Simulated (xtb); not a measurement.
# [CH7B6]− ([closo-1-CB6 (H on C)]-) at GFN1-xTB

Aim: the vertical ionisation energy of [CH7B6]− ([closo-1-CB6 (H on C)]-) at GFN1-xTB, from 2 runs. 

The calculation is run with xtb 6.7.1.

3 further runs of the same task are left out: 3 set aside as unsound or not needed.

## 1. The molecule

[CH7B6]−: 14 atoms, total charge -1, spin state singlet. The coordinates come from a GFN2-xTB relaxation.

Bond lengths: B1–B2 1.626 Å, C3–B4 1.725 Å, B2–B5 1.626 Å, B4–B5 1.626 Å, B4–B6 1.813 Å, B1–B7 1.626 Å, B4–B7 1.626 Å, B1–H8 1.199 Å, B2–H9 1.199 Å, C3–H10 1.096 Å, B4–H11 1.199 Å, B5–H12 1.199 Å, B6–H13 1.201 Å, B7–H14 1.200 Å. Some angles: B1–B2–B5 108.0°, B2–B1–B7 108.0°, C3–B4–B5 61.9°, C3–B4–B6 77.1°, C3–B4–B7 61.9°, B5–B4–B6 63.4°, B5–B4–B7 108.0°, B6–B4–B7 63.4°, B2–B5–B4 108.0°, B1–B7–B4 108.0°.

## 2. Energy and gradient at GFN1-xTB

mol.coord reads:

```
$coord
     -1.341554370394     -2.211584278172      0.393611054498  b
     -1.651979680887      0.392987444877      1.992999657337  b
     -1.215604124188      0.612762593171     -1.233443138804  c
      2.015430706436      1.039670621985     -1.302796087578  b
      0.422864014908      2.402049774273      0.944881959574  b
      1.547534517979     -0.778189218121      1.563105861245  b
      0.924435122906     -1.812606401480     -1.644042831163  b
     -2.848686543828     -3.902038782956      0.350222942677  h
     -3.422993210363      0.914514060751      3.305660115285  h
     -2.587035064613      1.302720498533     -2.623280011683  h
      3.356626028867      2.108688690686     -2.783018560998  h
      0.414152377473      4.628260532650      1.367708179959  h
      3.049262074696     -1.535024531034      3.086470782090  h
      1.337548151010     -3.162229902426     -3.418061025178  h
$end
```

Run with:

```console
$ xtb --gfn 1 --grad -c -1 -- mol.coord > xtb.out 2> xtb.err
```

Standard output:

```text
* xtb version 6.7.1
[...]
          :  # basis functions                  42          :
[...]
          :  # electrons                        30          :
[...]
          :  Hamiltonian                  GFN1-xTB          :
[...]
          :  net charge                         -1          :
          :  unpaired electrons                  0          :
[...]
   *** convergence criteria satisfied after 9 iterations ***
[...]
         ::                     SUMMARY                     ::
         :::::::::::::::::::::::::::::::::::::::::::::::::::::
         :: total energy             -14.472947632305 Eh    ::
         :: gradient norm              0.079276926505 Eh/a0 ::
         :: HOMO-LUMO gap              7.046626912196 eV    ::
         ::.................................................::
         :: SCC energy               -14.694613514698 Eh    ::
         :: -> electrostatic           0.098508229300 Eh    ::
         :: repulsion energy           0.227419986530 Eh    ::
         :: dispersion energy         -0.005754104137 Eh    ::
         :: halogen bond corr.         0.000000000000 Eh    ::
         :: add. restraining           0.000000000000 Eh    ::
         :: total charge              -1.000000000000 e     ::
         :::::::::::::::::::::::::::::::::::::::::::::::::::::
[...]
        15        2.0000           -0.1914613              -5.2099 (HOMO)
        16                          0.0674975               1.8367 (LUMO)
[...]
     #   Z sym  total        # sym  WBO       # sym  WBO       # sym  WBO
 ---------------------------------------------------------------------------
     1   5      3.677 --     8      0.928     2      0.776     7      0.774
                             3      0.577     6      0.508
     2   5      3.677 --     9      0.928     1      0.776     5      0.776
                             3      0.576     6      0.506
     3   6      3.980 --    10      0.976     4      0.578     7      0.578
                             5      0.578     1      0.577     2      0.576
     4   5      3.677 --    11      0.928     7      0.774     5      0.773
                             3      0.578     6      0.510
     5   5      3.677 --    12      0.928     2      0.776     4      0.773
                             3      0.578     6      0.508
     6   5      3.614 --    13      0.934     4      0.510     7      0.509
                             5      0.508     1      0.508     2      0.506
     7   5      3.677 --    14      0.928     1      0.774     4      0.774
[...]
          | TOTAL ENERGY              -14.472947632305 Eh   |
          | GRADIENT NORM               0.079276926505 Eh/α |
          | HOMO-LUMO GAP               7.046626912196 eV   |
           -------------------------------------------------
[...]
```

Standard error:

```text
normal termination of xtb
```

Wall time 0.038 s (1 thread of Arm Neoverse N1, shared host).

## 3. Doublet neutral CH7B6

.CHRG reads:

```
0
```

.UHF reads:

```
1
```

struc.xyz reads:

```xyz
14
[closo-1-CB6 (H on C)]-
B     -0.70992000    -1.17032000     0.20829000
B     -0.87419000     0.20796000     1.05465000
C     -0.64327000     0.32426000    -0.65271000
B      1.06652000     0.55017000    -0.68941000
B      0.22377000     1.27111000     0.50001000
B      0.81892000    -0.41180000     0.82716000
B      0.48919000    -0.95919000    -0.86999000
H     -1.50746000    -2.06487000     0.18533000
H     -1.81137000     0.48394000     1.74928000
H     -1.36900000     0.68937000    -1.38818000
H      1.77625000     1.11587000    -1.47271000
H      0.21916000     2.44917000     0.72376000
H      1.61360000    -0.81230000     1.63329000
H      0.70780000    -1.67338000    -1.80876000
```

Run with:

```console
$ xtb --gfn 1 --grad -P 1 -- struc.xyz > out.txt
```

Standard output:

```text
* xtb version 6.7.1
[...]
          :  # basis functions                  42          :
[...]
          :  # electrons                        29          :
[...]
          :  Hamiltonian                  GFN1-xTB          :
[...]
          :  net charge                          0          :
          :  unpaired electrons                  1          :
[...]
   *** convergence criteria satisfied after 11 iterations ***
[...]
         ::                     SUMMARY                     ::
         :::::::::::::::::::::::::::::::::::::::::::::::::::::
         :: total energy             -14.180025023693 Eh    ::
         :: gradient norm              0.092676169564 Eh/a0 ::
         :: HOMO-LUMO gap              7.076340980207 eV    ::
         ::.................................................::
         :: SCC energy               -14.401690906093 Eh    ::
         :: -> electrostatic           0.002466627052 Eh    ::
         :: repulsion energy           0.227419986536 Eh    ::
         :: dispersion energy         -0.005754104137 Eh    ::
         :: halogen bond corr.         0.000000000000 Eh    ::
         :: add. restraining           0.000000000000 Eh    ::
         :: total charge              -0.000000000000 e     ::
         :::::::::::::::::::::::::::::::::::::::::::::::::::::
[...]
        15        1.4947           -0.3970814             -10.8051 (HOMO)
        16                         -0.1370307              -3.7288 (LUMO)
[...]
     #   Z sym  total        # sym  WBO       # sym  WBO       # sym  WBO
 ---------------------------------------------------------------------------
     1   5      3.417 --     8      0.910     2      0.667     7      0.665
                             3      0.577     6      0.500
     2   5      3.417 --     9      0.909     1      0.667     5      0.666
                             3      0.577     6      0.499
     3   6      3.976 --    10      0.972     4      0.578     7      0.578
                             5      0.578     1      0.577     2      0.577
     4   5      3.416 --    11      0.910     5      0.663     7      0.663
                             3      0.578     6      0.502
     5   5      3.417 --    12      0.910     2      0.666     4      0.663
                             3      0.578     6      0.501
     6   5      3.589 --    13      0.945     4      0.502     7      0.502
                             5      0.501     1      0.500     2      0.499
     7   5      3.416 --    14      0.910     1      0.665     4      0.663
[...]
          | TOTAL ENERGY              -14.180025023693 Eh   |
          | GRADIENT NORM               0.092676169564 Eh/α |
          | HOMO-LUMO GAP               7.076340980207 eV   |
           -------------------------------------------------
[...]
```

Standard error:

```text
normal termination of xtb
```

Run time: 0.038 s. Hardware: 1 thread of Arm Neoverse N1, shared host.

## 4. Summary of results

Level: GFN1-xTB.

```
                                           quantity          value
                     singlet [CH7B6]−: total energy   -14.47295 Eh
                      singlet [CH7B6]−: HOMO energy       -5.21 eV
                      singlet [CH7B6]−: LUMO energy        1.84 eV
                    singlet [CH7B6]−: HOMO–LUMO gap        7.05 eV
                singlet [CH7B6]−: dispersion energy  -15.11 kJ/mol
         singlet [CH7B6]−: largest force on an atom     1.812 eV/Å
                doublet neutral CH7B6: total energy   -14.18003 Eh
               doublet neutral CH7B6: dipole moment         1.65 D
 doublet neutral CH7B6: HOMO energy (partly filled)      -10.81 eV
                 doublet neutral CH7B6: LUMO energy       -3.73 eV
           doublet neutral CH7B6: dispersion energy  -15.11 kJ/mol
    doublet neutral CH7B6: largest force on an atom     2.124 eV/Å
vertical detachment energy (to the doublet neutral)       7.971 eV
```

What this shows: Removing an electron at fixed nuclei costs 7.97 eV (769 kJ/mol). The largest force (singlet [CH7B6]−) is 1.81 eV/Å: the shape isn't a stationary point for this species at this level. xTB total energies overstate such differences by several eV unless an empirical shift is taken off; none is applied here. Mulliken charges (doublet neutral CH7B6) run from -0.08 on H13 to +0.09 on B6.
